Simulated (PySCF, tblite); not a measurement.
# C3H8GeN2Si: geometry, infrared bands and NMR shifts

What infrared bands and NMR shifts should C3H8GeN2Si (`N#[C][Ge@H]([NH2])/[CH]=C/[SiH3]`) show?

Computed with tblite 0.8.0 and PySCF 2.14.0, with density-fitted response routines of our own, on a single molecule in the gas phase. Atoms count from 0, in the outputs and in this text.

## Step 1: The molecule as given

15 atoms, charge 0, multiplicity 1; geometry from: force field or distance geometry start.

Bonds of the start (Å): N0–C1 1.15, C1–Ge2 1.90, Ge2–N3 1.85, Ge2–C4 1.90, C4–C5 1.31, C5–Si6 1.85, Ge2–H7 1.57, N3–H8 1.05, N3–H9 1.05, C4–H10 1.11, C5–H11 1.09, Si6–H12 1.47, Si6–H13 1.46, Si6–H14 1.47.

## Step 2: Geometry optimisation with GFN2-xTB

Job settings and geometry (Å):

```
{"job": {"kind": "relax", "xc": "GFN2-xTB", "basis": "xTB"}, "charge": 0, "multiplicity": 1}
N     -1.982700     2.904600     1.196000
C     -1.852100     2.035900     0.446200
Ge    -1.572400     0.596900    -0.758600
N     -2.671000    -0.839800    -0.392700
C      0.279300     0.176700    -0.772700
C      0.956000    -0.254800     0.265400
Si     2.759000    -0.595300     0.007500
H     -1.959900     1.109300    -2.186200
H     -2.408900    -1.380300     0.470700
H     -2.589500    -1.524800    -1.182000
H      0.809300     0.307700    -1.740500
H      0.461900    -0.394900     1.221300
H      3.561700     0.423000     0.704100
H      3.071900    -0.673700    -1.415900
H      3.132900    -1.882500     0.609900
```

The run is started by

```sh
$ OMP_NUM_THREADS=1 python probes_run.py task.json out
```

The driver reads the jobs from task.json and runs them one after another.

Output:

```text
step      E/eV     max force
  0    -541.19885    1.699
  1    -541.25515    4.430
  2    -541.30602    1.832
  3    -541.35755    0.671
  4    -541.37150    0.313
  5    -541.38706    0.600
  6    -541.41040    0.456
  7    -541.42262    0.289
  8    -541.43070    0.176
  9    -541.43575    0.163
 10    -541.44140    0.254
 11    -541.44622    0.222
 12    -541.45061    0.141
 13    -541.45511    0.195
 14    -541.46096    0.244
 15    -541.46832    0.302
 16    -541.47459    0.194
 17    -541.47807    0.144
 18    -541.48060    0.125
 19    -541.48315    0.147
 20    -541.48557    0.150
 21    -541.48764    0.145
 22    -541.48955    0.131
 23    -541.49175    0.178
 24    -541.49441    0.201
 25    -541.49687    0.129
 26    -541.49839    0.091
 27    -541.49919    0.074
 28    -541.49976    0.083
 29    -541.50024    0.060
 30    -541.50061    0.053
 31    -541.50096    0.058
 32    -541.50138    0.059
 33    -541.50184    0.074
 34    -541.50221    0.066
 35    -541.50245    0.040
 36    -541.50263    0.038
 37    -541.50288    0.061
 38    -541.50324    0.097
 39    -541.50369    0.111
 40    -541.50413    0.073
 41    -541.50451    0.045
 42    -541.50486    0.070
 43    -541.50522    0.076
 44    -541.50557    0.079
 45    -541.50589    0.049
 46    -541.50620    0.052
 47    -541.50656    0.097
 48    -541.50706    0.091
 49    -541.50768    0.120
 50    -541.50821    0.075
 51    -541.50856    0.039
 52    -541.50884    0.069
 53    -541.50914    0.076
 54    -541.50957    0.099
 55    -541.50999    0.066
 56    -541.51026    0.042
 57    -541.51040    0.038
 58    -541.51054    0.040
 59    -541.51075    0.054
 60    -541.51102    0.048
 61    -541.51125    0.036
 62    -541.51144    0.037
 63    -541.51165    0.040
 64    -541.51198    0.062
 65    -541.51251    0.070
 66    -541.51306    0.053
 67    -541.51342    0.047
 68    -541.51370    0.041
 69    -541.51391    0.045
 70    -541.51406    0.038
 71    -541.51425    0.029
 72    -541.51458    0.037
 73    -541.51476    0.048
 74    -541.51502    0.037
 75    -541.51518    0.026
 76    -541.51532    0.029
 77    -541.51549    0.044
 78    -541.51577    0.062
 79    -541.51617    0.067
 80    -541.51657    0.101
 81    -541.51699    0.097
 82    -541.51750    0.083
 83    -541.51845    0.115
 84    -541.51939    0.109
 85    -541.52043    0.074
 86    -541.52127    0.073
 87    -541.52205    0.084
 88    -541.52045    0.253
 89    -541.52309    0.109
 90    -541.52359    0.109
 91    -541.52489    0.072
 92    -541.52549    0.040
 93    -541.52587    0.042
 94    -541.52612    0.044
 95    -541.52652    0.052
 96    -541.52703    0.059
 97    -541.52750    0.055
 98    -541.52777    0.039
 99    -541.52790    0.033
100    -541.52799    0.024
101    -541.52810    0.027
102    -541.52821    0.042
103    -541.52828    0.032
104    -541.52833    0.014
105    -541.52835    0.012
106    -541.52837    0.012
107    -541.52839    0.017
108    -541.52844    0.022
109    -541.52851    0.023
110    -541.52860    0.026
111    -541.52867    0.031
112    -541.52874    0.031
113    -541.52881    0.026
114    -541.52892    0.035
115    -541.52904    0.026
116    -541.52911    0.019
117    -541.52914    0.013
118    -541.52916    0.013
119    -541.52919    0.019
120    -541.52924    0.031
121    -541.52931    0.035
122    -541.52942    0.036
123    -541.52956    0.034
124    -541.52971    0.029
125    -541.52985    0.035
126    -541.52998    0.038
127    -541.53016    0.033
128    -541.53043    0.054
129    -541.53078    0.057
130    -541.53116    0.069
131    -541.53153    0.068
132    -541.53189    0.047
133    -541.53217    0.058
134    -541.53253    0.054
135    -541.53294    0.055
136    -541.53335    0.057
137    -541.53386    0.072
138    -541.53435    0.048
139    -541.53436    0.054
140    -541.53448    0.044
141    -541.53472    0.029
142    -541.53477    0.014
143    -541.53482    0.015
144    -541.53488    0.016
145    -541.53494    0.016
146    -541.53502    0.017
147    -541.53508    0.017
148    -541.53511    0.015
149    -541.53514    0.013
150    -541.53517    0.014
151    -541.53523    0.016
152    -541.53531    0.020
153    -541.53544    0.026
154    -541.53563    0.033
155    -541.53575    0.050
156    -541.53606    0.042
157    -541.53626    0.033
158    -541.53643    0.025
159    -541.53649    0.027
160    -541.53656    0.026
161    -541.53670    0.028
162    -541.53680    0.027
163    -541.53704    0.029
164    -541.53721    0.035
165    -541.53732    0.032
166    -541.53740    0.041
167    -541.53747    0.020
168    -541.53751    0.013
169    -541.53753    0.015
170    -541.53756    0.015
171    -541.53759    0.013
172    -541.53762    0.012
173    -541.53764    0.011
174    -541.53765    0.009
```

Relaxation path: (not every step is listed)

```tsv
step	energy from step 0 (eV)	largest force (eV/Å)
0	0.0000	1.6992
1	-0.0563	4.4298
2	-0.1072	1.8319
3	-0.1587	0.6711
4	-0.1726	0.3130
5	-0.1882	0.6005
6	-0.2115	0.4556
7	-0.2238	0.2889
8	-0.2319	0.1760
24	-0.2956	0.2009
40	-0.3053	0.0725
56	-0.3114	0.0421
72	-0.3157	0.0372
88	-0.3216	0.2532
104	-0.3295	0.0139
120	-0.3304	0.0312
136	-0.3345	0.0568
152	-0.3365	0.0203
168	-0.3387	0.0127
169	-0.3387	0.0153
170	-0.3387	0.0148
171	-0.3387	0.0128
172	-0.3388	0.0121
173	-0.3388	0.0112
174	-0.3388	0.0085
```

Distances of close pairs at the start and the end, largest changes first:

```tsv
bond	before (Å)	after (Å)	change (Å)
Ge2–C4	1.899	1.969	+0.070
Ge2–H7	1.565	1.509	-0.056
N3–H8	1.052	1.011	-0.041
N3–H9	1.048	1.010	-0.038
C5–Si6	1.853	1.885	+0.032
C1–Ge2	1.897	1.926	+0.029
Ge2–N3	1.845	1.817	-0.028
C4–H10	1.111	1.084	-0.027
```

The final coordinates are the input of the step that follows.

## Step 3: Harmonic vibrations with GFN2-xTB

Job settings and geometry (Å):

```
{"job": {"kind": "ir", "xc": "GFN2-xTB", "basis": "xTB"}, "charge": 0, "multiplicity": 1}
N     -1.836124     2.184511     1.765732
C     -1.771955     1.575267     0.798575
Ge    -1.583365     0.552236    -0.822785
N     -2.865659    -0.728558    -0.689809
C      0.289081    -0.051683    -0.891246
C      1.148239     0.087993     0.112332
Si     2.938374    -0.501096     0.101880
H     -2.027064     1.424389    -1.971841
H     -2.784261    -1.375243     0.083095
H     -3.069097    -1.257039    -1.526189
H      0.604502    -0.555125    -1.797863
H      0.804902     0.597202     1.008162
H      3.811231     0.664972     0.244891
H      3.202659    -1.186338    -1.164967
H      3.134123    -1.423501     1.222466
```

Output:

```text
mode    cm-1     km/mol
  1      39.8      0.89
  2      57.6      5.07
  3      73.7      1.55
  4      96.7      0.42
  5     117.9      3.18
  6     163.5     14.68
  7     189.7     21.35
  8     206.8      9.18
  9     228.7      5.56
 10     311.1      5.20
 11     342.3      2.73
 12     458.7     12.58
 13     503.9     78.47
 14     513.8     76.23
 15     535.0    273.33
 16     606.8     40.06
 17     618.3    125.30
 18     650.3    131.66
 19     663.3     51.38
 20     686.0    114.81
 21     757.3    101.14
 22     778.4    181.58
 23     781.0    184.91
 24     793.1    260.37
 25     801.3    214.45
 26    1026.8     15.20
 27    1163.4     33.92
 28    1288.5      5.79
 29    1490.1     29.30
 30    1616.0     11.06
 31    1927.1    442.29
 32    2257.5    390.71
 33    2259.9    244.78
 34    2266.7    238.67
 35    2341.4     31.88
 36    2998.1     32.88
 37    3006.1     45.72
 38    3419.5      6.77
 39    3447.7      0.78
```

The strongest bands and the atoms that carry them (share of the mass-weighted mode):

```tsv
cm⁻¹	km/mol	atoms
535	273.3	N3 38 %, H8 20 %, H9 15 %
781	184.9	H13 49 %, H14 38 %
793	260.4	H8 28 %, H9 21 %, H7 15 %
801	214.4	Si6 18 %, H14 14 %, C5 12 %, H12 12 %
1927	442.3	H7 99 %
2258	390.7	H14 72 %, H13 23 %
2260	244.8	H13 74 %, H14 22 %
2267	238.7	H12 93 %
```

## Step 4: Shielding tensors: PBE0/pcSseg-1

Same as in step 3 but for these lines:

```diff
@@ -1,2 +1,2 @@
-{"job": {"kind": "ir", "xc": "GFN2-xTB", "basis": "xTB"}, "charge": 0, "multiplicity": 1}
+{"job": {"kind": "nmr", "xc": "PBE0", "basis": "pcSseg-1"}, "charge": 0, "multiplicity": 1}
 N     -1.836124     2.184511     1.765732
```

Level: GIAO PBE0/pcSseg-1 NMR shielding, non-relativistic, gas phase.

Output:

```text
coarse grid: 59384 points
cycle   1  E = -2594.0660074895  dE = -1.130e-01  |g| = 1.030e+00  |ddm| = 3.713e+00
cycle   2  E = -2593.8907071265  dE =  1.753e-01  |g| = 1.354e+00  |ddm| = 1.356e+00
cycle   3  E = -2594.1538305757  dE = -2.631e-01  |g| = 3.866e-01  |ddm| = 9.718e-01
cycle   4  E = -2594.1843092095  dE = -3.048e-02  |g| = 1.006e-01  |ddm| = 2.443e-01
cycle   5  E = -2594.1860841946  dE = -1.775e-03  |g| = 2.700e-02  |ddm| = 7.073e-02
cycle   6  E = -2594.1862369408  dE = -1.527e-04  |g| = 6.017e-03  |ddm| = 2.362e-02
cycle   7  E = -2594.1862439210  dE = -6.980e-06  |g| = 2.120e-03  |ddm| = 6.784e-03
final grid: 123552 points
cycle   8  E = -2594.1861807885  dE =  2.064e-06  |g| = 3.520e-03  |ddm| = 4.901e-03
cycle   9  E = -2594.1861734953  dE =  7.293e-06  |g| = 6.328e-03  |ddm| = 7.927e-03
cycle  10  E = -2594.1861840443  dE = -1.055e-05  |g| = 3.413e-04  |ddm| = 5.060e-03
cycle  11  E = -2594.1861840745  dE = -3.022e-08  |g| = 4.871e-05  |ddm| = 3.267e-04
cycle  12  E = -2594.1861840750  dE = -4.757e-10  |g| = 1.789e-05  |ddm| = 4.304e-05
converged SCF energy = -2594.1861840750

GIAO shielding tensors (ppm)
atom      isotropic    diamagn.    paramagn.     s11        s22        s33       span
  0 N      -93.536     338.176    -431.712   -302.136   -283.173    304.701    606.837
  1 C       65.095     264.884    -199.788    -50.539    -45.069    290.894    341.433
  2 Ge    1405.406    2753.818   -1348.411   1294.980   1414.829   1506.409    211.428
  3 N      254.166     318.823     -64.657    227.977    259.073    275.449     47.471
  4 C       31.879     261.942    -230.063    -87.130     30.098    152.669    239.799
  5 C       32.362     261.217    -228.854    -89.899     10.063    176.923    266.822
  6 Si     419.477     880.473    -460.995    373.186    421.931    463.314     90.128
  7 H       26.517      26.878      -0.360     20.633     20.953     37.965     17.332
  8 H       31.398      32.450      -1.053     23.466     27.676     43.051     19.585
  9 H       31.403      29.911       1.491     23.470     26.504     44.235     20.765
 10 H       24.754      34.184      -9.430     21.780     23.623     28.858      7.078
 11 H       24.312      36.101     -11.789     20.464     22.763     29.708      9.244
 12 H       27.348      28.612      -1.264     24.307     25.561     32.176      7.869
 13 H       27.673      29.232      -1.558     24.509     26.819     31.692      7.183
 14 H       27.345      29.020      -1.675     24.354     25.596     32.086      7.732
```

Run time: 31 s. Hardware: 1 thread of Arm Neoverse V2, shared host; peak memory 0.98 GiB.

The references, computed at this level on geometries of the same kind, shield at (ppm): 1H TMS 31.72, 13C TMS 186.9, 29Si TMS 349.2, 15N NH3 267.7, 73Ge GeMe4 1331. Their shielding less the atom's gives the shift. The references are single molecules in the gas phase, so shifts against H2O, NH3, PH3, H3PO4 or CFCl3 are not on the usual liquid scales and can be off by tens of ppm. Atoms listed in one row are averaged.

```tsv
atoms	environment	σ (ppm)	δ (ppm)
C4	alkene CH	31.9	155.0
C5	alkene CH	32.4	154.6
C1	nitrile carbon	65.1	121.8
H11	hydrogen on an alkene CH	24.31	7.41
H10	hydrogen on an alkene CH	24.75	6.96
H7	hydrogen on a germanium bonded to 2 C, N	26.52	5.20
H12, H13, H14	hydrogen on a silicon bonded to C	27.46	4.26
H8, H9	hydrogen on a nitrogen bonded to Ge	31.40	0.32
N0	nitrile nitrogen	-93.5	361.3
N3	nitrogen bonded to Ge, 2 H	254.2	13.6
Ge2	germanium bonded to 2 C, N, H	1405	-74
Si6	silicon bonded to C, 3 H	419.5	-70.3
```

The run also stored atomic charges by several schemes (e):

```tsv
atoms	Mulliken	IAO	Hirshfeld	ESP fit
N0	-0.24	-0.20	-0.21	-0.39
C1	-0.19	-0.14	-0.03	0.13
Ge2	0.96	0.91	0.45	0.76
N3	-0.66	-0.80	-0.32	-1.01
C4	-0.47	-0.39	-0.13	-0.52
C5	-0.36	-0.39	-0.13	-0.17
Si6	0.55	0.61	0.32	0.40
```

Mayer bond orders: N0–C1 2.95, C1–Ge2 0.75, Ge2–N3 1.00, Ge2–C4 0.85, C4–C5 1.89, C5–Si6 0.89.

## Step 5: Outcome

```
                                                              quantity                             value
                             strongest single infrared mode (GFN2-xTB)             1927 cm⁻¹, 442 km/mol
                                          zero-point energy (GFN2-xTB)                     59.3 kcal/mol
                                13C shifts against TMS (PBE0/pcSseg-1)           155.0, 154.6, 121.8 ppm
1H shifts against TMS (PBE0/pcSseg-1, means over atoms taken as alike)  7.41, 6.96, 5.20, 4.26, 0.32 ppm
                                15N shifts against NH3 (PBE0/pcSseg-1)                   361.3, 13.6 ppm
                             73Ge shifts against GeMe4 (PBE0/pcSseg-1)                           -74 ppm
                               29Si shifts against TMS (PBE0/pcSseg-1)                         -70.3 ppm
```

What this shows: The optimisation took 174 steps and gained 0.339 eV; among the close pairs (by a distance rule), Ge2–C4 changed most, from 1.899 to 1.969 Å. All 39 modes are real, so the xTB geometry is a minimum. The strongest single mode, at 1927 cm⁻¹, moves mainly H7. Unscaled tight-binding wavenumbers are off by several per cent, some by more. Its intensities can rank the bands wrongly. At PBE0/pcSseg-1: Shielding is most anisotropic at N0 (span 607 ppm, paramagnetic term -432 ppm). Spin-orbit coupling is left out, which matters for shieldings and couplings at and beside the heavy atoms.
